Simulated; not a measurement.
**CaSi2: energies, forces and stress near the listed structure**

Computed with an electronic-structure code (DFT PBE, scalar-relativistic, plane waves, PAW, unless a step's input says otherwise).

### Step 1. Starting point

The structure is hexagonal, space group P6/mmm (No. 191). Conventional cell: a = 4.103 Å, b = 4.103 Å, c = 4.211 Å, α = 90.00°, β = 90.00°, γ = 120.00°. Around Ca (site symmetry 6/mmm) lie 12 Si at 3.17 Å. Si (site symmetry -6m2) has 3 Si at 2.37 Å and 6 Ca at 3.17 Å as nearest neighbours.

As a file:

```
Ca Si
1.0
     4.10271    0.00000    0.00000
    -2.05135    3.55305    0.00000
     0.00000    0.00000    4.21125
Ca Si
1 2
Direct
  0.00000 0.00000 0.00000
  0.33333 0.66667 0.50000
  0.66667 0.33333 0.50000
```

The structure comes from the Materials Project (structure only).

### Step 2. Functional and cell changed: LDA

What differs from the listed cell: strain xx, yy, zz, yz, xz, xy = +2.8, +2.8, +1.3, +0.0, +0.0, +0.0 %.

The input, input.yaml:

```yaml
crystal:
  lattice:
    - [4.2171328144, 0.0, 0.0]
    - [-2.1085664072, 3.6521441484, 0.0]
    - [0.0, 0.0, 4.2655330125]
  atoms:
    - { symbol: Ca, position: [0.0, 0.0, 0.0] }
    - { symbol: Si, position: [0.33333333, 0.66666667, 0.5] }
    - { symbol: Si, position: [0.66666667, 0.33333333, 0.5] }
basis:
  ecutwfc: 420
kpoints:
  mp_grid: { grid: [12, 12, 10] }
hamiltonian:
  xc: lda
scf:
  occupations: { method: gaussian, width: 0.1 }
output:
  forces: true
  stress: true
  eigenvalues: true
```

What time and memory should one allow on 1 thread of an x86-64 CPU, shared host?

About 2.6 s, with a peak of 0.42 GiB.
